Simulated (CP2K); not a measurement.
# CH6ClNO2Si (SMILES N[Si](O)(Cl)CO) at MNDOD

What is the energy change on altering one bond length of CH6ClNO2Si at MNDOD? 

Program for the calculation: CP2K 2026.2.

2 further runs of the same task are left out: 2 set aside as unsound or not needed.

## Step 1: Starting point

CH6ClNO2Si: 12 atoms, total charge 0, spin state singlet. As SMILES, `N[Si](O)(Cl)CO`. The shape comes from a force field and isn't a relaxed structure. This is one conformer, not always the lowest.

Bond lengths: N1–Si2 1.719 Å, Si2–O3 1.656 Å, Si2–Cl4 1.981 Å, Si2–C5 1.871 Å, C5–O6 1.424 Å, N1–H7 0.974 Å, N1–H8 1.000 Å, O3–H9 0.905 Å, C5–H10 1.133 Å, C5–H11 1.092 Å, O6–H12 0.967 Å. Some angles: N1–Si2–O3 101.6°, N1–Si2–Cl4 113.2°, N1–Si2–C5 110.8°, O3–Si2–Cl4 105.1°, O3–Si2–C5 114.7°, Cl4–Si2–C5 111.1°, Si2–C5–O6 118.6°, Si2–N1–H7 108.5°, Si2–N1–H8 105.0°, Si2–O3–H9 112.7°.

## Step 2: Energy and gradient at MNDOD

File gas.inp:

```
&GLOBAL
    PROJECT gas
    RUN_TYPE ENERGY_FORCE
    PRINT_LEVEL MEDIUM
&END GLOBAL

&FORCE_EVAL
    METHOD QUICKSTEP
    &DFT
        CHARGE 0
        MULTIPLICITY 1
        ! Quickstep
        &QS
            METHOD MNDOD
            EPS_DEFAULT 1.0E-10
            &SE
                &COULOMB
                    CUTOFF [angstrom] 50
                    RC_RANGE [angstrom] 0
                &END COULOMB
                &EXCHANGE
                    CUTOFF [angstrom] 50
                    RC_RANGE [angstrom] 0
                &END EXCHANGE
            &END SE
        &END QS
        ! isolated system
        &POISSON
            PERIODIC NONE
            POISSON_SOLVER ANALYTIC
        &END POISSON
        &SCF
            SCF_GUESS ATOMIC
            EPS_SCF 1.0E-07
            MAX_SCF 30
            &OT ON
                MINIMIZER DIIS
                PRECONDITIONER FULL_ALL
            &END OT
            &OUTER_SCF
                EPS_SCF 1.0E-07
                MAX_SCF 5
            &END OUTER_SCF
        &END SCF
        ! extra output
        &PRINT
            &MOMENTS
                PERIODIC F
                REFERENCE COM
                MAX_MOMENT 1
            &END MOMENTS
            &MO_CUBES
                NLUMO 1
                NHOMO -1
                WRITE_CUBE F
            &END MO_CUBES
            &HIRSHFELD OFF
            &END HIRSHFELD
        &END PRINT
    &END DFT
    ! atoms, cell and kinds
    &SUBSYS
        ! box in angstrom
        &CELL
            ABC [angstrom] 16.5 15.6 16.4
            PERIODIC NONE
        &END CELL
        &COORD
            N     -1.062600    -1.396700    -0.183200
            Si    -0.598200     0.253800    -0.312000
            O     -0.202900     0.363100    -1.916700
            Cl    -2.108400     1.512200    -0.064200
            C      0.801700     0.643300     0.866300
            O      1.939800    -0.212700     0.879600
            H     -0.256700    -1.941300    -0.139500
            H     -1.548300    -1.462200     0.688500
            H     -0.839700     0.016400    -2.457900
            H      0.405500     0.637800     1.927900
            H      1.161000     1.664400     0.720600
            H      2.385600    -0.133400     0.024600
        &END COORD
        &TOPOLOGY
            &CENTER_COORDINATES
            &END CENTER_COORDINATES
        &END TOPOLOGY
    &END SUBSYS
    &PRINT
        &FORCES ON
        &END FORCES
    &END PRINT
&END FORCE_EVAL
```

Command:

```console
$ OMP_NUM_THREADS=1 cp2k.psmp -i gas.inp -o gas.out
```

The log of the run:

```text
CP2K| version string:                                       CP2K version 2026.2
[...]
 GLOBAL| Method name                                                        CP2K
[...]
 GLOBAL| Run type                                                   ENERGY_FORCE
[...]
                             - Atoms:                                         12
[...]
                             - Spherical basis functions:                     40
[...]
 Number of electrons:                                                         38
[...]
     1 OT DIIS     0.15E+00    0.0     0.26419197       -44.1158435448 -4.41E+01
[...]
    11 OT DIIS     0.15E+00    0.0     0.00000002       -52.1448771414 -2.29E-12
  *** SCF run converged in    11 steps ***
  Core-core repulsion energy [eV]:                           3278.53692454252632
  Core Hamiltonian energy [eV]:                             -2348.30719676351873
  Two-electron integral energy [eV]:                        -4698.32799165274173
  Electronic energy [eV]:                                   -4697.47119258989005
  Total energy [eV]:                                        -1418.93426804736328
  Atomic reference energy [eV]:                              1412.34139039552588
  Heat of formation [kcal/mol]:                              -152.03538248578909
[...]
 SE_DIPOLE| Moment [Debye]          0.30024019       0.28146217       0.01192305
 SE_DIPOLE| Derivative [a.u.]       0.00000000       0.00000000       0.00000000
 *** WARNING in qs_scf_post_se.F:140 :: Printing of MO cube files not ***
 *** implemented for Semi-Empirical method.                           ***
 ENERGY| Total FORCE_EVAL ( QS ) energy [hartree]            -52.144877141391319
 FORCES| Atomic forces [hartree/bohr]
 FORCES|   Atom     x               y               z               |f|
 FORCES|      1 -3.51278605E-02 -1.07657241E-02  1.69726453E-02   4.04714478E-02
 FORCES|      2  2.31296927E-02  1.72547487E-02  1.35966887E-02   3.18995138E-02
 FORCES|      3  5.35094279E-02  2.97277504E-02 -1.66694589E-02   6.34418543E-02
 FORCES|      4 -3.87408415E-02  3.16802468E-02  1.43899531E-02   5.20726568E-02
 FORCES|      5  2.85148688E-02 -1.21552514E-02  2.56341466E-02   4.02238406E-02
 FORCES|      6 -9.34281617E-03  6.31175634E-03 -2.50857328E-02   2.75030993E-02
 FORCES|      7  2.40114119E-02 -3.94755123E-02 -5.77627276E-05   4.62046243E-02
 FORCES|      8 -1.53823409E-02 -2.57111788E-02  1.27140835E-02   3.25473354E-02
 FORCES|      9 -3.27508811E-02 -2.00749775E-02 -5.45426256E-02   6.67122399E-02
 FORCES|     10 -1.98211354E-03 -2.69414256E-03 -1.26683565E-04   3.34712219E-03
 FORCES|     11  6.15252074E-03  3.07008105E-02 -5.29121850E-03   3.17551613E-02
 FORCES|     12 -1.99106845E-03 -4.79852609E-03  1.84659649E-02   1.91828586E-02
 FORCES| Sum     1.38777878E-16  2.91433544E-16 -1.76247905E-15
[...]
```

It took 0.64 s on 1 thread of Arm Neoverse V1, shared host.

## Step 3: The distorted shape at the same level

File job.inp:

```
&FORCE_EVAL
  METHOD QUICKSTEP
  &DFT
    CHARGE 0
    MULTIPLICITY 1
    ! Quickstep
    &QS
      METHOD MNDOD
      EPS_DEFAULT 1.0E-10
      &SE
        &COULOMB
          CUTOFF [angstrom] 50
          RC_RANGE [angstrom] 0
        &END
        &EXCHANGE
          CUTOFF [angstrom] 50
          RC_RANGE [angstrom] 0
        &END
      &END
    &END
    ! cluster boundary conditions
    &POISSON
      PERIODIC NONE
      POISSON_SOLVER ANALYTIC
    &END
    ! SCF settings
    &SCF
      SCF_GUESS ATOMIC
      EPS_SCF 1.0E-07
      MAX_SCF 30
      &OT ON
        MINIMIZER DIIS
        PRECONDITIONER FULL_ALL
      &END
      &OUTER_SCF
        EPS_SCF 1.0E-07
        MAX_SCF 5
      &END
    &END
    ! extra output
    &PRINT
      &MOMENTS
        PERIODIC F
        REFERENCE COM
        MAX_MOMENT 1
      &END
      &MO_CUBES
        NLUMO 1
        NHOMO -1
        WRITE_CUBE F
      &END
      &HIRSHFELD OFF
      &END
    &END
  &END
  ! structure
  &SUBSYS
    &CELL
      ABC [angstrom] 16.5 15.9 16.4
      PERIODIC NONE
    &END
    &COORD
      N     -1.155479    -1.726796    -0.157440
      Si    -0.598200     0.253800    -0.312000
      O     -0.202900     0.363100    -1.916700
      Cl    -2.108400     1.512200    -0.064200
      C      0.801700     0.643300     0.866300
      O      1.939800    -0.212700     0.879600
      H     -0.349579    -2.271396    -0.113740
      H     -1.641179    -1.792296     0.714260
      H     -0.839700     0.016400    -2.457900
      H      0.405500     0.637800     1.927900
      H      1.161000     1.664400     0.720600
      H      2.385600    -0.133400     0.024600
    &END
    &TOPOLOGY
      &CENTER_COORDINATES
      &END
    &END
  &END
  &PRINT
    &FORCES ON
    &END
  &END
&END

&GLOBAL
  PROJECT job
  RUN_TYPE ENERGY_FORCE
  PRINT_LEVEL MEDIUM
&END
```

Command:

```console
$ OMP_NUM_THREADS=1 cp2k.psmp -i job.inp -o job.out
```

The log of the run (excerpt; [...] marks lines left out):

```text
CP2K| version string:                                       CP2K version 2026.2
[...]
 GLOBAL| Method name                                                        CP2K
[...]
 GLOBAL| Run type                                                   ENERGY_FORCE
[...]
                             - Atoms:                                         12
[...]
                             - Spherical basis functions:                     40
[...]
 Number of electrons:                                                         38
[...]
     1 OT DIIS     0.15E+00    0.0     0.26362433       -44.3023661778 -4.43E+01
[...]
    11 OT DIIS     0.15E+00    0.0     0.00000002       -52.1351406550 -2.27E-12
  *** SCF run converged in    11 steps ***
  Core-core repulsion energy [eV]:                           3192.93093865250376
  Core Hamiltonian energy [eV]:                             -2340.63640186897601
  Two-electron integral energy [eV]:                        -4541.92772312240504
  Electronic energy [eV]:                                   -4611.60026343017853
  Total energy [eV]:                                        -1418.66932477767455
  Atomic reference energy [eV]:                              1412.34139039552588
  Heat of formation [kcal/mol]:                              -145.92564505831891
[...]
 SE_DIPOLE| Moment [Debye]         -0.03780955      -0.94418361       0.14742636
 SE_DIPOLE| Derivative [a.u.]       0.00000000       0.00000000       0.00000000
 *** WARNING in qs_scf_post_se.F:140 :: Printing of MO cube files not ***
 *** implemented for Semi-Empirical method.                           ***
 ENERGY| Total FORCE_EVAL ( QS ) energy [hartree]            -52.135140654960338
[...]
```

Run time: 0.65 s. Hardware: 1 thread of Arm Neoverse V1, shared host.

## Step 4: What came out

At MNDOD:

| quantity | value |
| --- | --- |
| first shape: total energy | -52.14488 Eh |
| first shape: dipole moment | 0.41 D |
| first shape: heat of formation at this unrelaxed shape | -152.0 kcal/mol |
| first shape: largest force on an atom | 3.430 eV/Å |
| distorted shape: total energy | -52.13514 Eh |
| distorted shape: dipole moment | 0.96 D |
| distorted shape: heat of formation at this unrelaxed shape | -145.9 kcal/mol |
| distorted shape: largest force on an atom | 5.641 eV/Å |
| energy change with the N1–Si2 bond stretched from 1.719 to 2.063 Å | 0.265 eV |

What this shows: With the N1–Si2 bond stretched from 1.719 to 2.063 Å the energy rises by 0.26 eV (25.6 kJ/mol). The first shape isn't relaxed at this level, so the change isn't measured from a minimum. The largest force (first shape) is 3.43 eV/Å: the shape isn't a stationary point for this species at this level.
